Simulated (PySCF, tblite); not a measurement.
# C₃H₁₀BOPSi: geometry, infrared bands and NMR shifts

Wanted: the infrared bands and NMR shifts of C₃H₁₀BOPSi (`[BH3-][P@H+]1C([SiH3])=C1OC`), by calculation.

The runs use tblite 0.8.0 and PySCF 2.14.0, with density-fitted response routines of our own; the level of theory stands in each step. All values are computed, except where a source is named. Atoms are numbered from 0 throughout.

**1. The molecule as given**

17 atoms, charge 0, multiplicity 1; geometry from: force field or distance geometry start.

Bonds of the start (Å): B0–P1 1.87, P1–C2 1.79, C2–Si3 1.87, C2–C4 1.33, C4–O5 1.40, O5–C6 1.43, C4–P1 1.79, B0–H7 1.19, B0–H8 1.19, B0–H9 1.19, P1–H10 1.40, Si3–H11 1.45, Si3–H12 1.46, Si3–H13 1.47, C6–H14 1.10, C6–H15 1.13, C6–H16 1.09.

**2. Geometry optimisation with GFN2-xTB**

The job: settings as JSON, then the geometry in Å.

```
{"job": {"kind": "relax", "xc": "GFN2-xTB", "basis": "xTB"}, "charge": 0, "multiplicity": 1}
B     -0.032100     2.349100     0.150700
P     -0.321900     0.771700     1.118000
C     -0.970700    -0.688200     0.312800
Si    -2.570900    -1.517700    -0.180600
C      0.361600    -0.685200     0.326200
O      1.463300    -1.437400    -0.099100
C      2.575900    -0.725800    -0.643700
H     -0.328400     3.288400     0.812900
H      1.125100     2.422000    -0.132100
H     -0.651900     2.310300    -0.866100
H     -0.262500     0.746000     2.515000
H     -3.278100    -0.638500    -1.088400
H     -2.354300    -2.840600    -0.749700
H     -3.368700    -1.666100     1.042300
H      3.344100    -1.461100    -0.909400
H      2.986800    -0.085700     0.188300
H      2.275600    -0.129300    -1.508400
```

Run with:

```
$ OMP_NUM_THREADS=1 python probes_run.py task.json out
```

The driver reads the jobs from task.json and runs them one after another.

Output:

```text
step      E/eV     max force
  0    -570.46517    2.464
  1    -570.62752    1.569
  2    -570.71507    0.751
  3    -570.77248    0.643
  4    -570.81979    0.544
  5    -570.83562    0.489
  6    -570.86145    0.322
  7    -570.87651    0.314
  8    -570.89159    0.278
  9    -570.90283    0.243
 10    -570.91156    0.211
 11    -570.91860    0.248
 12    -570.92571    0.242
 13    -570.93315    0.222
 14    -570.94056    0.278
 15    -570.94660    0.229
 16    -570.95143    0.192
 17    -570.95567    0.220
 18    -570.95997    0.200
 19    -570.96522    0.211
 20    -570.97162    0.195
 21    -570.97817    0.212
 22    -570.98330    0.171
 23    -570.98656    0.161
 24    -570.98849    0.127
 25    -570.99007    0.101
 26    -570.99204    0.123
 27    -570.99460    0.150
 28    -570.99736    0.167
 29    -570.99943    0.109
 30    -571.00060    0.069
 31    -571.00149    0.074
 32    -571.00261    0.104
 33    -571.00390    0.124
 34    -571.00516    0.096
 35    -571.00637    0.080
 36    -571.00780    0.100
 37    -571.00969    0.116
 38    -571.01198    0.143
 39    -571.01411    0.103
 40    -571.01566    0.088
 41    -571.01697    0.097
 42    -571.01834    0.105
 43    -571.01953    0.080
 44    -571.02044    0.063
 45    -571.02109    0.062
 46    -571.02170    0.084
 47    -571.02242    0.069
 48    -571.02374    0.054
 49    -571.02428    0.063
 50    -571.02510    0.059
 51    -571.02558    0.044
 52    -571.02615    0.048
 53    -571.02673    0.066
 54    -571.02742    0.066
 55    -571.02804    0.056
 56    -571.02861    0.060
 57    -571.02920    0.061
 58    -571.02984    0.089
 59    -571.03042    0.081
 60    -571.03088    0.060
 61    -571.03132    0.067
 62    -571.03188    0.063
 63    -571.03256    0.074
 64    -571.03317    0.061
 65    -571.03356    0.050
 66    -571.03379    0.036
 67    -571.03399    0.046
 68    -571.03422    0.047
 69    -571.03442    0.042
 70    -571.03460    0.045
 71    -571.03480    0.036
 72    -571.03509    0.046
 73    -571.03532    0.040
 74    -571.03553    0.026
 75    -571.03569    0.031
 76    -571.03590    0.044
 77    -571.03619    0.049
 78    -571.03651    0.038
 79    -571.03674    0.038
 80    -571.03693    0.038
 81    -571.03717    0.045
 82    -571.03748    0.050
 83    -571.03774    0.035
 84    -571.03787    0.022
 85    -571.03793    0.018
 86    -571.03797    0.019
 87    -571.03806    0.018
 88    -571.03818    0.019
 89    -571.03826    0.019
 90    -571.03831    0.019
 91    -571.03838    0.024
 92    -571.03849    0.030
 93    -571.03865    0.030
 94    -571.03881    0.025
 95    -571.03891    0.018
 96    -571.03900    0.022
 97    -571.03912    0.032
 98    -571.03930    0.038
 99    -571.03948    0.029
100    -571.03961    0.022
101    -571.03967    0.016
102    -571.03972    0.015
103    -571.03976    0.014
104    -571.03979    0.016
105    -571.03981    0.014
106    -571.03984    0.012
107    -571.03988    0.017
108    -571.03991    0.016
109    -571.03993    0.012
110    -571.03994    0.009
```

Step by step: (not every step is listed)

```
step  energy from step 0 (eV)  largest force (eV/Å)
   0                   0.0000                2.4644
   1                  -0.1624                1.5689
   2                  -0.2499                0.7512
   3                  -0.3073                0.6430
   4                  -0.3546                0.5436
   5                  -0.3705                0.4892
   6                  -0.3963                0.3216
   7                  -0.4113                0.3136
   8                  -0.4264                0.2777
  17                  -0.4905                0.2197
  26                  -0.5269                0.1227
  35                  -0.5412                0.0796
  44                  -0.5553                0.0633
  53                  -0.5616                0.0663
  62                  -0.5667                0.0634
  71                  -0.5696                0.0360
  80                  -0.5718                0.0379
  89                  -0.5731                0.0188
  98                  -0.5741                0.0377
 105                  -0.5746                0.0142
 106                  -0.5747                0.0119
 107                  -0.5747                0.0171
 108                  -0.5747                0.0156
 109                  -0.5748                0.0117
 110                  -0.5748                0.0094
```

Close pairs (by a distance rule), those that changed most:

```
   bond  before (Å)  after (Å)  change (Å)
  C4–O5       1.400      1.315      -0.085
  B0–P1       1.873      1.951      +0.078
  P1–C2       1.789      1.843      +0.054
 C6–H15       1.127      1.094      -0.033
 P1–H10       1.398      1.417      +0.019
Si3–H11       1.448      1.462      +0.014
  P1–C4       1.794      1.806      +0.013
  O5–C6       1.429      1.419      -0.010
```

The final coordinates are the input of the step that follows.

**3. Infrared spectrum with GFN2-xTB**

The job: settings as JSON, then the geometry in Å.

```
{"job": {"kind": "ir", "xc": "GFN2-xTB", "basis": "xTB"}, "charge": 0, "multiplicity": 1}
B      0.029877     2.562052     0.075775
P     -0.156303     0.803675     0.899809
C     -1.028456    -0.689924     0.264067
Si    -2.651704    -1.564307    -0.039078
C      0.280424    -0.720658     0.035054
O      1.258273    -1.403085    -0.519937
C      2.521607    -0.757490    -0.540599
H     -0.787891     3.258604     0.577703
H      1.149141     2.879847     0.329882
H     -0.164027     2.315285    -1.072861
H      0.114339     0.477214     2.251870
H     -3.460425    -0.753622    -0.948420
H     -2.328156    -2.865378    -0.622830
H     -3.325345    -1.719838     1.251378
H      3.250846    -1.515687    -0.819193
H      2.765909    -0.345813     0.443257
H      2.524892     0.051155    -1.276866
```

Output:

```text
mode    cm-1     km/mol
  1      35.8      0.21
  2      40.8      2.34
  3      48.0      2.94
  4      77.6      2.34
  5      99.5      0.87
  6     121.7      1.86
  7     136.0      4.41
  8     188.4      0.32
  9     204.0      2.33
 10     372.4      6.64
 11     385.2      5.02
 12     443.6      0.72
 13     500.4     14.06
 14     537.1     66.09
 15     585.1     75.68
 16     611.5     12.06
 17     671.7      4.79
 18     730.1     20.43
 19     763.2     45.52
 20     767.4    185.32
 21     772.8    428.89
 22     780.5    282.70
 23     833.7     77.30
 24     902.6    107.27
 25    1006.4     84.76
 26    1065.9    206.25
 27    1117.5      9.05
 28    1131.6     22.91
 29    1186.2     18.01
 30    1202.1    201.57
 31    1208.8     30.84
 32    1398.1      0.88
 33    1450.9     10.15
 34    1463.6     11.20
 35    1774.3    440.03
 36    2086.6    332.08
 37    2263.1    313.10
 38    2277.7    353.37
 39    2278.3    146.55
 40    2439.5    162.20
 41    2443.7    112.97
 42    2492.3    151.98
 43    2952.5     21.43
 44    2966.1     17.66
 45    3037.3      9.01
```

Which atoms move in the most intense modes:

```
cm⁻¹  km/mol                               atoms
 773   428.9        H13 40 %, H12 35 %, H11 15 %
 780   282.7                  H11 47 %, H13 46 %
1066   206.2  H9 31 %, H8 28 %, H7 26 %, B0 14 %
1202   201.6           O5 32 %, C2 22 %, C4 21 %
1774   440.0                    C4 58 %, C2 37 %
2087   332.1                            H10 96 %
2263   313.1                            H13 93 %
2278   353.4                  H12 57 %, H11 38 %
```

**4. Nuclear shieldings: PBE0/pcSseg-1**

Same as in step 3 but for these lines:

```diff
@@ -1,2 +1,2 @@
-{"job": {"kind": "ir", "xc": "GFN2-xTB", "basis": "xTB"}, "charge": 0, "multiplicity": 1}
+{"job": {"kind": "nmr", "xc": "PBE0", "basis": "pcSseg-1"}, "charge": 0, "multiplicity": 1}
 B      0.029877     2.562052     0.075775
```

Method: GIAO PBE0/pcSseg-1 NMR shielding, non-relativistic, gas phase.

Output:

```text
coarse grid: 14880 points
cycle   1  E = -850.4520396588  dE =  8.384e-01  |g| = 5.589e-01  |ddm| = 3.706e+00
cycle   2  E = -850.4193994845  dE =  3.264e-02  |g| = 6.957e-01  |ddm| = 1.195e+00
cycle   3  E = -850.5292953789  dE = -1.099e-01  |g| = 1.110e-01  |ddm| = 6.446e-01
cycle   4  E = -850.5316313547  dE = -2.336e-03  |g| = 3.072e-02  |ddm| = 1.102e-01
cycle   5  E = -850.5318727995  dE = -2.414e-04  |g| = 8.899e-03  |ddm| = 3.718e-02
cycle   6  E = -850.5318846683  dE = -1.187e-05  |g| = 5.723e-03  |ddm| = 1.363e-02
cycle   7  E = -850.5318927639  dE = -8.096e-06  |g| = 7.864e-04  |ddm| = 5.353e-03
final grid: 133616 points
cycle   8  E = -850.5841639076  dE = -2.518e-05  |g| = 1.085e-02  |ddm| = 2.732e-02
cycle   9  E = -850.5841405179  dE =  2.339e-05  |g| = 1.570e-02  |ddm| = 1.682e-02
cycle  10  E = -850.5841867823  dE = -4.626e-05  |g| = 2.266e-03  |ddm| = 1.050e-02
cycle  11  E = -850.5841879994  dE = -1.217e-06  |g| = 4.031e-04  |ddm| = 2.164e-03
cycle  12  E = -850.5841880354  dE = -3.591e-08  |g| = 1.524e-04  |ddm| = 4.946e-04
cycle  13  E = -850.5841880411  dE = -5.734e-09  |g| = 2.495e-05  |ddm| = 1.603e-04
cycle  14  E = -850.5841880413  dE = -1.694e-10  |g| = 5.293e-06  |ddm| = 3.986e-05
converged SCF energy = -850.5841880413

GIAO shielding tensors (ppm)
atom      isotropic    diamagn.    paramagn.     s11        s22        s33       span
  0 B      143.606     191.301     -47.695    125.875    140.991    163.952     38.076
  1 P      492.755     968.507    -475.752    268.437    361.851    847.976    579.539
  2 C      104.245     263.494    -159.248     10.671    113.611    188.454    177.783
  3 Si     437.059     881.170    -444.112    422.737    428.897    459.542     36.805
  4 C       13.166     265.497    -252.330   -123.729     75.801     87.428    211.157
  5 O      222.506     397.743    -175.237     82.878    254.198    330.442    247.565
  6 C      122.832     246.177    -123.345     87.117     99.134    182.246     95.128
  7 H       30.157      29.459       0.698     26.760     29.146     34.565      7.805
  8 H       30.134      29.761       0.372     26.782     29.305     34.313      7.532
  9 H       31.121      30.365       0.756     27.856     29.335     36.171      8.315
 10 H       27.188      30.575      -3.387     19.921     23.928     37.714     17.793
 11 H       27.315      29.058      -1.743     23.911     25.662     32.372      8.462
 12 H       27.187      29.058      -1.872     23.117     26.515     31.928      8.811
 13 H       27.406      28.809      -1.403     23.991     25.628     32.599      8.608
 14 H       27.425      28.106      -0.681     23.540     25.605     33.129      9.588
 15 H       27.540      30.234      -2.694     24.348     26.153     32.119      7.771
 16 H       27.390      30.095      -2.705     23.899     25.679     32.591      8.692
```

It took 27 s on 1 thread of Arm Neoverse V1, shared host; peak memory 0.82 GiB.

The references, computed at this level on geometries of the same kind, shield at (ppm): ¹H TMS 31.72, ¹³C TMS 186.9, ²⁹Si TMS 349.2, ¹⁷O H2O 336.1, ³¹P H3PO4 318.4, ¹¹B BF3·OEt2 100.1. Their shielding less the atom's gives the shift. The references are single molecules in the gas phase, so shifts against H2O, NH3, PH3, H3PO4 or CFCl3 are not on the usual liquid scales and can be off by tens of ppm. Atoms listed in one row are averaged.

```
        atoms                                                      environment  σ (ppm)  δ (ppm)  δ scaled to CDCl3
           C4                                     alkene carbon bearing oxygen     13.2    173.8              167.7
           C2                    β carbon of an enol-ether or enamine type C=C    104.2     82.7               78.8
           C6                                        methyl carbon bonded to O    122.8     64.1               60.6
          H10  hydrogen on a phosphorus bonded to 2 C, B, in a 3-membered ring    27.19     4.53                  –
H11, H12, H13                                hydrogen on a silicon bonded to C    27.30     4.41                  –
H14, H15, H16                          hydrogen on a methyl carbon bonded to O    27.45     4.27               4.13
   H7, H8, H9                                  hydrogen on a boron bonded to P    30.47     1.25                  –
           B0                                           boron bonded to P, 3 H    143.6    -43.5                  –
           P1             phosphorus bonded to 2 C, B, H, in a 3-membered ring    492.8   -174.4                  –
          Si3                                         silicon bonded to C, 3 H    437.1    -87.9                  –
           O5                                                     ether oxygen    222.5    113.6                  –
```

The scaled column applies a straight-line fit of computed shieldings to shifts measured in CDCl3 (root-mean-square error 0.16 ppm for H, 1.9 ppm for C).

The run also stored atomic charges by several schemes (e):

| atoms | Mulliken | IAO | Hirshfeld | ESP fit |
| --- | --- | --- | --- | --- |
| B0 | -0.22 | -0.65 | -0.15 | -0.19 |
| P1 | 0.29 | 0.78 | 0.30 | 0.43 |
| C2 | -0.51 | -0.51 | -0.16 | -0.39 |
| Si3 | 0.57 | 0.62 | 0.33 | 0.44 |
| C4 | 0.13 | 0.07 | 0.05 | 0.23 |
| O5 | -0.42 | -0.28 | -0.08 | -0.23 |
| C6 | -0.03 | -0.21 | -0.02 | -0.12 |

Mayer bond orders: B0–P1 0.75, P1–C2 0.90, C2–Si3 0.86, C2–C4 1.56, C4–O5 1.10, O5–C6 0.86, C4–P1 0.95.

Ring of atoms P1, C2, C4: NICS(0) -25.8, NICS(1) -8.0, NICS(1)zz -13.5 ppm (means of both faces).

In rings of three or four atoms NICS is ruled by the nearby σ bonds, so it says little on aromaticity.

**5. Summary of results**

| quantity | value |
| --- | --- |
| strongest single infrared mode (GFN2-xTB) | 1774 cm⁻¹, 440 km/mol |
| zero-point energy (GFN2-xTB) | 71.3 kcal/mol |
| ¹³C shifts against TMS (PBE0/pcSseg-1) | 173.8, 82.7, 64.1 ppm |
| ¹H shifts against TMS (PBE0/pcSseg-1, means over atoms taken as alike) | 4.53, 4.41, 4.27, 1.25 ppm |
| ¹¹B shifts against BF3·OEt2 (PBE0/pcSseg-1) | -43.5 ppm |
| ³¹P shifts against H3PO4 (PBE0/pcSseg-1) | -174.4 ppm |
| ²⁹Si shifts against TMS (PBE0/pcSseg-1) | -87.9 ppm |
| ¹⁷O shifts against H2O (PBE0/pcSseg-1) | 113.6 ppm |

**Reading.** Relaxing lowered the energy by 0.575 eV in 110 steps; the close pair that moved most is C4–O5, from 1.400 to 1.315 Å. No mode is imaginary among the 45: a minimum at this level. The strongest single mode, at 1774 cm⁻¹, moves mainly C4 and C2. Unscaled tight-binding wavenumbers are off by several per cent, some by more. Its intensities can rank the bands wrongly. The most deshielded carbon is C4 (alkene carbon bearing oxygen), at 173.8 ppm: an sp2 carbon further deshielded by the attached heteroatom. At PBE0/pcSseg-1: The widest tensor belongs to P1: span 580 ppm, with a paramagnetic part of -476 ppm.
